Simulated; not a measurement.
# SiB5: from a guess to a relaxed structure, part 3 of 3

Aim: relax a trial structure of SiB5 and see where it ends.

DFT PBE, scalar-relativistic, plane waves, PAW. The steps go on from the part before.

## (5) Changed: xc pbesol, ecutwfc left out

Contents of input.yaml:

```yaml
crystal:
  lattice:
    - [3.4438224013, 0.0, 0.0]
    - [-1.7219112006, 2.9824376856, 0.0]
    - [0.0, 0.0, 4.6638974775]
  atoms:
    - { symbol: Si, position: [0.0, 0.0, 0.5] }
    - { symbol: B, position: [0.3333333333, 0.6666666667, 0.5] }
    - { symbol: B, position: [0.0, 0.6845830672, 0.0] }
    - { symbol: B, position: [0.6845830672, 0.0, 0.0] }
    - { symbol: B, position: [0.3154169328, 0.3154169328, 0.0] }
    - { symbol: B, position: [0.6666666667, 0.3333333333, 0.5] }
kpoints:
  mp_grid: { grid: [12, 12, 8] }
hamiltonian:
  xc: pbesol
scf:
  occupations: { method: gaussian, width: 0.1 }
output:
  forces: true
  eigenvalues: true
  stress: true
```

Started as:

```sh
$ dft run input.yaml --threads 1 --pin off --max-ram 2560MiB --backend cpu --events-out ev --progress --plain --runs-dir out
```

Standard output, shortened:

```text
Warning: RAYON_NUM_THREADS=1 ignored (pool sized by the plan → 1); use --threads N
[...]
Pseudopotentials: kind: paw
Pseudopotential: Si, paw, valence charge 4, recommended cutoff 420 eV (normal), Si.paw
Pseudopotential: B, paw, valence charge 3, recommended cutoff 420 eV (normal), B.paw
Functional definition: PBEsol
[...]
Crystal: 6 atoms, lattice volume = 47.903 Å³
[...]
  atom   6  B      0.00000000    -0.00000000     0.00000000
[...]
--- Stress (GPa, compression-positive) ---
       -2.432161      -0.000000       0.000000
       -0.000000      -2.432161       0.000000
        0.000000       0.000000      -3.636583
  P = ⅓ Tr σ = -2.8336 GPa (-28.336 kbar)
--- Band table (eV; the first three rows and the last of 95) ---
  k-point 0: bands = ["-5.1893", "-0.2419", "2.0453", "7.0340", "7.0340", "7.5676", "8.1656", "8.1656", "9.5872", "10.3433", "10.3433", "14.4942", "15.2432", "15.4526", "15.4526", "15.5511"]
[...]
```

Run time: 6.3 s. Hardware: 1 thread of Arm Neoverse V2, shared host; peak memory 0.35 GiB.

| run | ending | energy change | pressure (GPa) | gap (eV) | force (eV/Å) | cycles | time |
| --- | --- | --- | --- | --- | --- | --- | --- |
| step 4 | converged | - | 0.0 | 0.00 | 0.00 | - | 2 min |
| variant | converged | not comparable | -2.8 | 0.00 | 0.03 | 6 | 6.3 s |

After a change of functional the difference of the totals has no physical meaning; the pressure goes from 0.0 to -2.8 GPa and the largest force goes from 0.00 to 0.03 eV/Å. At this fixed cell a lower pressure means that this functional prefers a smaller volume than the reference.

## (6) Results

This closing draws on all 3 parts. Changes of volume or cell count from the first structure of part 1.

| quantity | value |
| --- | --- |
| symmetry at the end (tolerance 0.05 Å) | space group P-62m (No. 189) |
| conventional cell | a = 3.444 Å, b = 3.444 Å, c = 4.664 Å, α = 90.00°, β = 90.00°, γ = 120.00° |
| volume | 7.98 Å³/atom |
| energy over the elements | +1.40 eV/atom |
| gap on the mesh | none (metal) |

The space group P-62m (No. 189) is kept, and the volume per atom shrinks by 26.6 % from the first guess. The formation energy is positive, so the separate elements lie lower. No finished test with a distortion of lower symmetry is shown, so the end may be a saddle point.
